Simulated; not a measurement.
# interstitial F in Ge: molecular dynamics

Aim: see whether the interstitial stays in its void or moves on. The start is relaxed first. Runs: 120 steps of 2 fs under a Nosé-Hoover thermostat at 900 K; 170 steps of 3 fs at constant energy, with velocities drawn for 1260 K. The host cell (diamond) has 16 atoms; the extra atom is the last.

Method: DFT r2SCAN, plane waves, PAW, scalar-relativistic, no spin polarisation.

### Step 1. Starting point

The cell holds 17 atoms (FGe16): a = 8.004 Å, b = 8.004 Å, c = 8.004 Å, α = 60.00°, β = 60.00°, γ = 60.00°.

The coordinates stand in the first input below.

### Step 2. Preparing the start

The input, input.yaml:

```yaml
accuracy: low
crystal:
  lattice:
    - [0.0, 5.66, 5.66]
    - [5.66, 0.0, 5.66]
    - [5.66, 5.66, 0.0]
  atoms:
    - { symbol: Ge, position: [0.0, 0.0, 0.0] }
    - { symbol: Ge, position: [0.125, 0.125, 0.125] }
    - { symbol: Ge, position: [0.0, 0.0, 0.5] }
    - { symbol: Ge, position: [0.125, 0.125, 0.625] }
    - { symbol: Ge, position: [0.0, 0.5, 0.0] }
    - { symbol: Ge, position: [0.125, 0.625, 0.125] }
    - { symbol: Ge, position: [0.0, 0.5, 0.5] }
    - { symbol: Ge, position: [0.125, 0.625, 0.625] }
    - { symbol: Ge, position: [0.5, 0.0, 0.0] }
    - { symbol: Ge, position: [0.625, 0.125, 0.125] }
    - { symbol: Ge, position: [0.5, 0.0, 0.5] }
    - { symbol: Ge, position: [0.625, 0.125, 0.625] }
    - { symbol: Ge, position: [0.5, 0.5, 0.0] }
    - { symbol: Ge, position: [0.625, 0.625, 0.125] }
    - { symbol: Ge, position: [0.5, 0.5, 0.5] }
    - { symbol: Ge, position: [0.625, 0.625, 0.625] }
    - { symbol: F, position: [0.30822, 0.3090403, 0.0650549] }
basis:
  ecutwfc: 500.0
kpoints:
  mp_grid: { grid: [2, 2, 2] }
hamiltonian:
  xc: r2scan
  pseudopotentials: { kind: paw, paw: { folder: soft_1 } }
scf:
  occupations: { method: fermi_dirac, width: 0.05 }
  lower_state_search: "off"
relax:
  f_tol: 0.08
  max_steps: 25
  adjacent_minimum: "off"
output:
  write_density: true
  write_potential: true
  elf: true
  volumetric_format: npy
```

Started as:

```
$ dft run input.yaml --threads 4 --pin off --max-ram 10240MiB --backend cpu --events-out ev --progress --plain --runs-dir out
```

What it wrote, shortened:

```text
settings of this run that can trade accuracy for cost: accuracy: low. Do not mix this run's numbers with those of runs without the same settings; the input reference describes each key
Warning: RAYON_NUM_THREADS=4 ignored (pool sized by the plan → 4); use --threads N
[...]
Pseudopotentials: kind: paw
Pseudopotential: Ge, paw, valence charge 14, recommended cutoff 500 eV (meta_gga), <dir>
Pseudopotential: F, paw, valence charge 7, recommended cutoff 500 eV (meta_gga), <dir>
Functional definition: r2SCAN
[...]
Crystal: 17 atoms, lattice volume = 362.643 Å³
Basis set: ecut = 500 eV, 9257 PW (Γ), exchange–correlation on 180×180×180 points (27 copies of the dense FFT grid, shifted against one another)
[...]
relax step   8: F+E_penalty+E_count = -69653.31320572 eV  Δ(F+E_penalty+E_count) = -1.033e-1 eV  max|allowed force component| = 6.668e-2 eV/Å  Δτ_max = 0.2000 Å  (7 SCF iters, dr2 threshold 4.12e-5 eV, accepted)
[...]
relax step   9: F+E_penalty+E_count = -69653.31321641 eV  Δ(F+E_penalty+E_count) = -1.069e-5 eV  max|allowed force component| = 6.591e-2 eV/Å  Δτ_max = 0.0000 Å  (5 SCF iters, accepted)
NSCF: frozen V_eff on 8 k-points
[...]
NSCF: frozen V_eff on 8 k-points
[...]
Free energy (F): -69653.313216 eV
[...]
E sigma→0 (E₀):  -69653.298273 eV
Entropy (-TS):   -0.029887 eV (-1.758 meV/atom)
Fermi energy:    7.957004 eV
[...]
--- Forces (eV/Å), atoms counted from 1 ---
  atom   1  Ge    -0.01753707    -0.01695911     0.01939989
```

### Step 3. The output, continued: start relaxed

Output, continued:

```text
  atom   2  Ge     0.03597350     0.03557269     0.03872261
  atom   3  Ge     0.01749265     0.01772818     0.01657519
  atom   4  Ge     0.03034547     0.03002207    -0.03184288
  atom   5  Ge    -0.04202787     0.02731557     0.04173796
  atom   6  Ge    -0.03993619     0.03341747    -0.03699669
  atom   7  Ge    -0.01445576     0.01753980    -0.01609233
  atom   8  Ge    -0.00184321    -0.02592050     0.00271220
  atom   9  Ge     0.02730747    -0.04191531     0.04158416
  atom  10  Ge     0.03341580    -0.03980295    -0.03662415
  atom  11  Ge     0.01737970    -0.01396638    -0.01616718
  atom  12  Ge    -0.02545119    -0.00191304     0.00283036
  atom  13  Ge    -0.03771694    -0.03779087    -0.02055232
  atom  14  Ge    -0.00211178    -0.00242088    -0.00052661
  atom  15  Ge    -0.03826991    -0.03812149     0.03837385
  atom  16  Ge    -0.00304061    -0.00298684     0.02273877
  atom  17  F      0.06046313     0.06018993    -0.06585256
  max |Σ_I F_I| component: 2.03e-5 eV/Å
--- Band table (eV; the first three rows and the last of 8) ---
  k-point 0: bands = ["-17.0482", "-17.0477", "-17.0475", "-16.9935", "-16.9934", "-16.9902", "-16.9803", "-16.9803", "-16.9643", "-16.9642", "-16.9628", "-16.9518", "-16.9517", "-16.9485", "-16.9452", "-16.9449", "-16.9327", "-16.9248", "-16.9186", "-16.9165", "-16.9163", "-16.9112", "-16.9108", "-16.9069", "-16.8824", "-16.8824", "-16.8689", "-16.8685", "-16.8625", "-16.8588", "-16.8587", "-16.8570", "-16.8441", "-16.8441", "-16.8226", "-16.8225", "-16.8215", "-16.7873", "-16.7869", "-16.7856", "-16.7794", "-16.7793", "-16.7597", "-16.7586", "-16.7586", "-16.7584", "-16.7321", "-16.7321", "-16.7240", "-16.7116", "-16.7113", "-16.7112", "-16.7057", "-16.7032", "-16.7030", "-16.7026", "-16.6964", "-16.6936", "-16.6935", "-16.6766", "-16.6766", "-16.6734", "-16.6712", "-16.6712", "-16.6416", "-16.6406", "-16.6404", "-16.6388", "-16.6388", "-16.6374", "-16.6268", "-16.6268", "-16.6160", "-16.6058", "-16.6056", "-16.3914", "-16.3914", "-16.3800", "-16.3795", "-16.3737", "-15.7266", "-4.6688", "-2.6651", "-2.6637", "-2.6481", "-2.4784", "-0.8082", "-0.8059", "-0.7821", "-0.7016", "-0.7016", "-0.5997", "0.6440", "0.6616", "0.6626", "1.1057", "3.3333", "3.3393", "3.4320", "5.2743", "5.2743", "5.2887", "6.0167", "6.0173", "6.0331", "7.0096", "7.0097", "7.0184", "7.0185", "7.0362", "7.2332", "7.3557", "7.3617", "8.5098", "8.5260", "8.5269", "8.9378", "9.0039", "9.0652", "9.0695", "9.0709", "9.5118", "9.5122", "9.5439", "9.5473", "9.6120", "10.8843", "11.3146", "11.3488", "11.3502", "12.4802", "12.5116", "12.5123", "12.5559", "12.5562", "13.2619", "13.3057", "13.3087", "15.6734"]
  k-point 1: bands = ["-17.0569", "-17.0509", "-17.0508", "-17.0082", "-17.0082", "-16.9908", "-16.9811", "-16.9811", "-16.9742", "-16.9681", "-16.9680", "-16.9600", "-16.9598", "-16.9507", "-16.9376", "-16.9375", "-16.9334", "-16.9211", "-16.9175", "-16.9124", "-16.9122", "-16.9020", "-16.9017", "-16.8788", "-16.8762", "-16.8762", "-16.8551", "-16.8550", "-16.8417", "-16.8416", "-16.8412", "-16.8379", "-16.8263", "-16.8262", "-16.8217", "-16.8085", "-16.8025", "-16.8021", "-16.7979", "-16.7977", "-16.7912", "-16.7911", "-16.7907", "-16.7699", "-16.7697", "-16.7478", "-16.7477", "-16.7397", "-16.7381", "-16.7379", "-16.7375", "-16.7177", "-16.7143", "-16.7082", "-16.7082", "-16.7069", "-16.6964", "-16.6962", "-16.6956", "-16.6828", "-16.6828", "-16.6750", "-16.6748", "-16.6646", "-16.6446", "-16.6445", "-16.6363", "-16.6298", "-16.6219", "-16.6219", "-16.6182", "-16.6142", "-16.6141", "-16.6042", "-16.6040", "-16.3908", "-16.3908", "-16.3793", "-16.3788", "-16.3760", "-15.7257", "-4.0356", "-3.8141", "-2.2507", "-2.2484", "-2.2035", "-2.2032", "-2.1400", "-1.9960", "0.7009", "0.8752", "0.8754", "0.8981", "0.8985", "0.9416", "3.1348", "3.1407", "3.3049", "3.7444", "4.2752", "4.6450", "4.6456", "4.8594", "4.9686", "4.9688", "5.4479", "5.9713", "5.9784", "5.9787", "6.0154", "6.8952", "6.8960", "7.5955", "7.5961", "7.7994", "7.8082", "9.4929", "9.5754", "10.1665", "10.1683", "10.2318", "10.2327", "10.3453", "11.2847", "12.3516", "12.3520", "12.7394", "12.7398", "13.0825", "13.0830", "13.1606", "13.1611", "13.1674", "13.5956", "14.3416", "14.3418", "14.3470", "14.4101", "14.4109"]
  k-point 2: bands = ["-17.0563", "-17.0511", "-17.0507", "-17.0086", "-17.0052", "-16.9937", "-16.9821", "-16.9806", "-16.9771", "-16.9675", "-16.9672", "-16.9606", "-16.9585", "-16.9479", "-16.9423", "-16.9418", "-16.9297", "-16.9227", "-16.9193", "-16.9095", "-16.9075", "-16.9018", "-16.9003", "-16.8876", "-16.8749", "-16.8746", "-16.8567", "-16.8553", "-16.8442", "-16.8410", "-16.8386", "-16.8338", "-16.8271", "-16.8250", "-16.8179", "-16.8063", "-16.8021", "-16.8018", "-16.8001", "-16.7978", "-16.7945", "-16.7905", "-16.7856", "-16.7725", "-16.7722", "-16.7469", "-16.7468", "-16.7457", "-16.7404", "-16.7381", "-16.7359", "-16.7170", "-16.7140", "-16.7092", "-16.7073", "-16.7058", "-16.6979", "-16.6958", "-16.6897", "-16.6847", "-16.6816", "-16.6744", "-16.6734", "-16.6649", "-16.6445", "-16.6438", "-16.6366", "-16.6315", "-16.6296", "-16.6258", "-16.6136", "-16.6133", "-16.6109", "-16.6046", "-16.6016", "-16.3909", "-16.3904", "-16.3836", "-16.3795", "-16.3733", "-15.7253", "-4.0477", "-3.8153", "-2.2502", "-2.2278", "-2.2024", "-2.2015", "-2.1300", "-1.9747", "0.6011", "0.8579", "0.8829", "0.8952", "0.9112", "0.9258", "3.1110", "3.1917", "3.2914", "3.7654", "4.3600", "4.6590", "4.6615", "4.7930", "5.0034", "5.0200", "5.4763", "5.9190", "5.9876", "5.9964", "6.0387", "6.8042", "6.8324", "7.5873", "7.6041", "7.7234", "7.9121", "9.4934", "9.5950", "10.1686", "10.1745", "10.2301", "10.2803", "10.4798", "11.0511", "12.3362", "12.3565", "12.6333", "12.6524", "13.0662", "13.0785", "13.1465", "13.1472", "13.1836", "13.7030", "14.3315", "14.3464", "14.3917", "14.4285", "14.4352"]
  k-point 7: bands = ["-17.0562", "-17.0511", "-17.0508", "-17.0086", "-17.0052", "-16.9937", "-16.9822", "-16.9806", "-16.9770", "-16.9675", "-16.9672", "-16.9606", "-16.9584", "-16.9483", "-16.9419", "-16.9415", "-16.9299", "-16.9226", "-16.9195", "-16.9098", "-16.9076", "-16.9017", "-16.9001", "-16.8871", "-16.8748", "-16.8745", "-16.8568", "-16.8552", "-16.8444", "-16.8412", "-16.8389", "-16.8338", "-16.8271", "-16.8250", "-16.8179", "-16.8066", "-16.8023", "-16.8020", "-16.7998", "-16.7980", "-16.7943", "-16.7906", "-16.7856", "-16.7722", "-16.7720", "-16.7470", "-16.7464", "-16.7456", "-16.7404", "-16.7382", "-16.7358", "-16.7173", "-16.7140", "-16.7093", "-16.7074", "-16.7059", "-16.6978", "-16.6955", "-16.6900", "-16.6847", "-16.6816", "-16.6745", "-16.6734", "-16.6649", "-16.6444", "-16.6437", "-16.6368", "-16.6315", "-16.6294", "-16.6256", "-16.6136", "-16.6134", "-16.6110", "-16.6047", "-16.6016", "-16.3909", "-16.3904", "-16.3832", "-16.3799", "-16.3733", "-15.7253", "-4.0473", "-3.8150", "-2.2519", "-2.2282", "-2.2023", "-2.2015", "-2.1303", "-1.9749", "0.6073", "0.8572", "0.8825", "0.8954", "0.9115", "0.9257", "3.1076", "3.1907", "3.2917", "3.7658", "4.3569", "4.6587", "4.6616", "4.7969", "5.0021", "5.0188", "5.4719", "5.9193", "5.9882", "5.9973", "6.0386", "6.8066", "6.8357", "7.5869", "7.6037", "7.7221", "7.9147", "9.4930", "9.5944", "10.1682", "10.1744", "10.2294", "10.2803", "10.4765", "11.0555", "12.3362", "12.3566", "12.6366", "12.6554", "13.0663", "13.0785", "13.1474", "13.1476", "13.1830", "13.7009", "14.3310", "14.3455", "14.3917", "14.4288", "14.4354"]
--- Relaxed structure (9 steps of the walk, 9 accepted, 0 SCFs on fresh bases) ---
  F+E_penalty+E_count = -69653.31321641 eV   max|allowed force component| = 6.591e-2 eV/Å
  atoms:
    - { symbol: Ge, position: [0.004571497483379195, 0.004700808873801745, -0.014676820947838249] }
    - { symbol: Ge, position: [0.1280816778102753, 0.12811472867098678, 0.11302226985255995] }
    - { symbol: Ge, position: [0.003194089518781898, 0.0032280883691489875, 0.48782843132452053] }
    - { symbol: Ge, position: [0.12959539246844567, 0.12965928456926915, 0.6105278599761218] }
    - { symbol: Ge, position: [-0.0007088688146181799, 0.504422209532471, -0.008692471699344784] }
    - { symbol: Ge, position: [0.12819839369986208, 0.629914240459574, 0.11314940698962828] }
    - { symbol: Ge, position: [0.0031857525545981313, 0.5052100685923773, 0.4879205676864853] }
    - { symbol: Ge, position: [0.12293701754212027, 0.6291608475659279, 0.6182207429286826] }
    - { symbol: Ge, position: [0.5043996896804299, -0.0007002050548949312, -0.008729731453751888] }
    - { symbol: Ge, position: [0.6297436980877271, 0.12829113699180955, 0.11316779100957047] }
    - { symbol: Ge, position: [0.5051508195965736, 0.0032278970629798787, 0.48792984474431367] }
    - { symbol: Ge, position: [0.6291281935525389, 0.12297554305337188, 0.6181944187901871] }
    - { symbol: Ge, position: [0.5044587652091248, 0.5045320806490183, -0.008913603141173843] }
    - { symbol: Ge, position: [0.6265981580280806, 0.6266186765200914, 0.11955065189300251] }
    - { symbol: Ge, position: [0.5008136663279577, 0.5008544880352073, 0.49695786244657847] }
    - { symbol: Ge, position: [0.6291892269089384, 0.6292427377942559, 0.618071222749173] }
    - { symbol: F, position: [0.2596828303457842, 0.25958766831460334, 0.22152645685128391] }
settings of this run that can trade accuracy for cost: accuracy: low. Do not mix this run's numbers with those of runs without the same settings; the input reference describes each key
```

It took 2.2 min on 4 threads of Arm Neoverse V2, shared host; peak memory 2.2 GiB.

The steps of the relaxation:

```csv
step,energy from step 1 (eV/cell),largest force component (eV/Å)
1,0.0000,0.6492
2,-0.1023,0.0948
3,-0.1143,0.1068
4,-0.1795,0.3042
5,-0.3199,0.4611
6,-0.4995,0.4769
7,-0.6550,0.3112
8,-0.7584,0.0667
9,-0.7584,0.0659
```

Step 1 is the start. Step 9 solves the same geometry again.

Largest move: F17, 1.02 Å.

### Step 4. Run 1

120 steps of 2 fs under a Nosé-Hoover thermostat at 900 K, from the relaxed start.

The input, input.yaml:

```yaml
accuracy: low
crystal:
  lattice:
    - [0.0, 5.66, 5.66]
    - [5.66, 0.0, 5.66]
    - [5.66, 5.66, 0.0]
  atoms:
    - { symbol: Ge, position: [0.0045715, 0.00470081, -0.01467682] }
    - { symbol: Ge, position: [0.12808168, 0.12811473, 0.11302227] }
    - { symbol: Ge, position: [0.00319409, 0.00322809, 0.48782843] }
    - { symbol: Ge, position: [0.12959539, 0.12965928, 0.61052786] }
    - { symbol: Ge, position: [-0.00070887, 0.50442221, -0.00869247] }
    - { symbol: Ge, position: [0.12819839, 0.62991424, 0.11314941] }
    - { symbol: Ge, position: [0.00318575, 0.50521007, 0.48792057] }
    - { symbol: Ge, position: [0.12293702, 0.62916085, 0.61822074] }
    - { symbol: Ge, position: [0.50439969, -0.00070021, -0.00872973] }
    - { symbol: Ge, position: [0.6297437, 0.12829114, 0.11316779] }
    - { symbol: Ge, position: [0.50515082, 0.0032279, 0.48792984] }
    - { symbol: Ge, position: [0.62912819, 0.12297554, 0.61819442] }
    - { symbol: Ge, position: [0.50445877, 0.50453208, -0.0089136] }
    - { symbol: Ge, position: [0.62659816, 0.62661868, 0.11955065] }
    - { symbol: Ge, position: [0.50081367, 0.50085449, 0.49695786] }
    - { symbol: Ge, position: [0.62918923, 0.62924274, 0.61807122] }
    - { symbol: F, position: [0.25968283, 0.25958767, 0.22152646] }
basis:
  ecutwfc: 500.0
kpoints:
  mp_grid: { grid: [2, 2, 2] }
hamiltonian:
  xc: r2scan
  pseudopotentials: { kind: paw, paw: { folder: soft_1 } }
scf:
  occupations: { method: fermi_dirac, width: 0.05 }
  lower_state_search: "off"
md:
  timestep: 2
  n_steps: 120
  ensemble: nvt_nose_hoover
  temperature: 900.0
  initial_velocities: maxwell_boltzmann
  seed: 986044
  nose_hoover: { tau: 200.0, chain_length: 3 }
```

Started as:

```
$ dft run input.yaml --threads 4 --pin off --max-ram 10240MiB --backend cpu --events-out ev --progress --plain --runs-dir out
```

What it wrote, shortened:

```text
Warning: md: disabling space-group detection — thermal motion breaks the input geometry's symmetry, so no spatial operation reduces the k-mesh or symmetrises the density; time reversal is kept, so that k and −k are solved as one point where they differ and the mesh holds both, and exact [...]
settings of this run that can trade accuracy for cost: accuracy: low. Do not mix this run's numbers with those of runs without the same settings; the input reference describes each key
Warning: RAYON_NUM_THREADS=4 ignored (pool sized by the plan → 4); use --threads N
[...]
[... 1 set-up line as earlier in the session ...]
[...]
md step    12: t =    24.00 fs  T =   318.3 K  F+E_penalty+E_count = -69652.10534831 eV  E_kin = 0.658342 eV  conserved = -69651.44900697 eV  (3 SCF iters)
[...]
md step    18: t =    36.00 fs  T =   234.0 K  F+E_penalty+E_count = -69651.92780534 eV  E_kin = 0.483905 eV  conserved = -69651.44902469 eV  (3 SCF iters)
[...]
md step    24: t =    48.00 fs  T =   456.6 K  F+E_penalty+E_count = -69652.38154253 eV  E_kin = 0.944387 eV  conserved = -69651.45046901 eV  (3 SCF iters)
md step    25: t =    50.00 fs  T =   498.5 K  F+E_penalty+E_count = -69652.46608308 eV  E_kin = 1.031048 eV  conserved = -69651.45066735 eV  (3 SCF iters)
```

### Step 5. The output, continued: dynamics from the start

The log, continued, shortened:

```text
md step    26: t =    52.00 fs  T =   537.1 K  F+E_penalty+E_count = -69652.54331927 eV  E_kin = 1.110736 eV  conserved = -69651.45083020 eV  (3 SCF iters)
[...]
md step    44: t =    88.00 fs  T =   391.0 K  F+E_penalty+E_count = -69652.17459170 eV  E_kin = 0.808552 eV  conserved = -69651.44979207 eV  (3 SCF iters)
[...]
  atom   7  Ge    -0.00610747    -0.98890574    -0.66535422
  atom   8  Ge    -0.13673203     1.50647058     0.86708684
[...]
--- MD trajectory: 120 steps, t = 0.0 → 240.0 fs ---
  final state: T = 556.8 K   F+E_penalty+E_count = -69652.05466238 eV   E_kin = 1.151590 eV
  conserved energy: peak-to-peak 3.244e-3 eV (1.908e-4 eV/atom) over 240.0 fs
settings of this run that can trade accuracy for cost: accuracy: low. Do not mix this run's numbers with those of runs without the same settings; the input reference describes each key
```

Wall time 16 min (4 threads of Arm Neoverse V2, shared host); peak memory 2.3 GiB.

### Step 6. The trajectory

The trajectory, every 9 steps (energies from step 0); msd is the mean square displacement from the start, the centre of mass held:

```csv
time (fs),T (K),potential energy change (meV/atom),conserved energy change (meV/atom),msd Ge (Å²),msd F (Å²)
0.0,900,0.0,0.00,0.000,0.000
18.0,496,49.4,0.11,0.008,0.008
36.0,234,81.5,0.17,0.019,0.031
54.0,571,41.3,0.05,0.022,0.058
72.0,606,39.0,0.07,0.028,0.067
90.0,366,70.2,0.13,0.041,0.047
108.0,350,73.8,0.13,0.049,0.036
126.0,554,51.8,0.06,0.052,0.049
144.0,382,76.3,0.11,0.055,0.026
162.0,304,88.1,0.17,0.051,0.007
180.0,720,41.5,0.06,0.040,0.004
198.0,725,46.6,0.10,0.035,0.016
216.0,410,88.6,0.16,0.036,0.044
234.0,428,88.8,0.18,0.031,0.067
240.0,557,74.0,0.14,0.028,0.070
```

time (fs), T (K) and a bar:
```
      0.0        900 ##############################
     10.0        753 ########################
     20.0        431 #########
     32.0        216 
     42.0        328 #####
     52.0        537 ##############
     62.0        644 ###################
     74.0        585 ################
     84.0        447 ##########
     94.0        327 #####
    104.0        316 ####
    114.0        428 #########
    126.0        554 ###############
    136.0        513 #############
    146.0        346 ######
    156.0        249 #
    166.0        384 #######
    178.0        682 ####################
    188.0        796 #########################
    198.0        725 ######################
    208.0        547 ###############
    220.0        365 #######
    230.0        371 #######
    240.0        557 ###############
```

Pair distribution over the second half of the run:

```csv
r (Å),g Ge–Ge,g Ge–F
0.68,0.00,0.00
0.84,0.00,0.00
1.00,0.00,0.00
1.16,0.00,0.00
1.32,0.00,0.00
1.48,0.00,0.00
1.64,0.00,0.00
1.80,0.00,0.53
1.96,0.00,0.49
2.12,0.02,0.47
2.28,1.19,0.89
2.44,4.86,2.19
2.60,1.77,3.99
2.76,0.12,3.35
2.92,0.00,3.27
3.08,0.00,0.79
```

First peaks of g(r) that rise above 1 (not always the tallest), and, where a minimum follows, the mean number of second-named atoms round a first-named one up to the next minimum:

```csv
pair,peak (Å),height,minimum (Å),neighbours
Ge–Ge,2.44,4.9,2.92,4.0
Ge–F,2.60,4.0,-,-
```

[end of part 1 of 2]
